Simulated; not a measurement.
# CH4GeO: ladder of basis sets, by script

How does the energy of CH4GeO converge with the basis? The task is a ladder of basis sets, for CH4GeO.

Program: an electronic-structure code, driven from Python. The levels of theory stand in the script. These are calculated values, not measurements.

**1. Starting point**

Bond lengths: O1–C2 1.268 Å, C2–Ge3 1.914 Å, C2–H4 1.033 Å, Ge3–H5 1.537 Å, Ge3–H6 1.560 Å, Ge3–H7 1.608 Å. Angles: O1–C2–Ge3 120.6°, O1–C2–H4 121.0°, Ge3–C2–H4 118.2°, C2–Ge3–H5 110.6°, C2–Ge3–H6 110.3°, C2–Ge3–H7 108.7°, H5–Ge3–H6 110.8°, H5–Ge3–H7 108.9°, H6–Ge3–H7 107.5°.

No structure file is read: the coordinates are typed or built in the script.

**2. The code**

Input file ch4geo_basis.py:

```python
"""Basis-set convergence for CH4GeO."""

from dataclasses import dataclass
import warnings

import dft as az


@dataclass
class Options:
    xc: str = "pbe0"


cfg = Options()

warnings.simplefilter("ignore", az.DeckWarning)

geometry_ang = [
    ("O", (-0.0885, -1.8048, 1.0555)),
    ("C", (-0.4608, -1.0669, 0.0939)),
    ("Ge", (0.2436, 0.7018, -0.106)),
    ("H", (-1.0817, -1.4308, -0.647)),
    ("H", (-0.29, 1.3544, -1.3912)),
    ("H", (-0.1082, 1.5678, 1.1432)),
    ("H", (1.8468, 0.6104, -0.194)),
]
system = az.Crystal.molecule()
for symbol, xyz in geometry_ang:
    system = system.atom(symbol, xyz)

setup = system.calculation().functional(cfg.xc)

energies = {}
for basis in ["def2-SVP", "def2-SVPD", "def2-TZVP", "def2-TZVPP"]:
    rep = setup.basis(gaussian=basis).run().report
    size = rep["n_frozen"] + rep["n_occupied"][0] + rep["n_virtual"][0]
    energies[basis] = (rep["reference_energy_ev"] / 27.211386246, rep["free_energy_ev"] / 27.211386246)
    print(f"{basis:14s} {size:4d} orbitals  reference {energies[basis][0]:14.6f} Ha  total {energies[basis][1]:14.6f} Ha")

last = energies["def2-TZVPP"][1]
for basis, (_, total) in energies.items():
    print(f"{basis:14s} lies {27.211386 * (total - last):9.4f} eV above def2-TZVPP")
```

**3. What the engine is handed**

The engine receives this input (first run):

```yaml
crystal:
  periodic: [false, false, false]
  atoms:
    - { symbol: O, position_ang: [-0.0885, -1.8048, 1.0555] }
    - { symbol: C, position_ang: [-0.4608, -1.0669, 0.0939] }
    - { symbol: Ge, position_ang: [0.2436, 0.7018, -0.106] }
    - { symbol: H, position_ang: [-1.0817, -1.4308, -0.647] }
    - { symbol: H, position_ang: [-0.29, 1.3544, -1.3912] }
    - { symbol: H, position_ang: [-0.1082, 1.5678, 1.1432] }
    - { symbol: H, position_ang: [1.8468, 0.6104, -0.194] }
basis:
  gaussian:
    orbitals: def2-SVP
hamiltonian:
  xc: pbe0
```

**4. Launch**

Started as:

```bash
python ch4geo_basis.py
```

Output:

```text
def2-SVP         80 orbitals  reference   -2191.940609 Ha  total   -2191.940609 Ha
def2-SVPD       113 orbitals  reference   -2191.951316 Ha  total   -2191.951316 Ha
def2-TZVP       134 orbitals  reference   -2192.336506 Ha  total   -2192.336506 Ha
def2-TZVPP      166 orbitals  reference   -2192.337638 Ha  total   -2192.337638 Ha
def2-SVP       lies   10.8037 eV above def2-TZVPP
def2-SVPD      lies   10.5123 eV above def2-TZVPP
def2-TZVP      lies    0.0308 eV above def2-TZVPP
def2-TZVPP     lies    0.0000 eV above def2-TZVPP
```

It took 9.9 s on 1 thread of Arm Neoverse V2, shared host; peak memory 0.36 GiB.

**5. Inputs of later runs**

The engine's inputs for the other runs:

Run 2, against run 1:

```diff
@@ -13 +13 @@
-    orbitals: def2-SVP
+    orbitals: def2-SVPD
```

Run 3, against run 1:

```diff
@@ -13 +13 @@
-    orbitals: def2-SVP
+    orbitals: def2-TZVP
```

Run 4, against run 1:

```diff
@@ -13 +13 @@
-    orbitals: def2-SVP
+    orbitals: def2-TZVPP
```

**6. The runs side by side**

One row for each of the 4 runs:

```tsv
run	basis	energy (eV)	SCF cycles	CPU time (s)
1	def2-SVP	-59645.7425	16	1.6
2	def2-SVPD	-59646.0339	16	2.3
3	def2-TZVP	-59656.5154	15	2.3
4	def2-TZVPP	-59656.5462	15	3.3
```

**7. Summary of results**

| quantity | value |
| --- | --- |
| runs compared | 4 |
| change of the total from set to set | -0.291, -10.482, -0.031 eV |

Against def2-SVP: def2-SVPD -10.7 mHa, def2-TZVP -395.9 mHa and def2-TZVPP -397.0 mHa. The last step alone is -1.13 mHa (these two sets differ little on atoms other than hydrogen). From the first set to the last the time grows from 1.6 to 3.3 s. The drop along the ladder measures the basis error, and is no property of the molecule. The geometry is a force-field or estimated start, not a minimum of this method, and the last set is no limit. Much of the fall in a total is atomic energy, which cancels in bond and reaction energies.
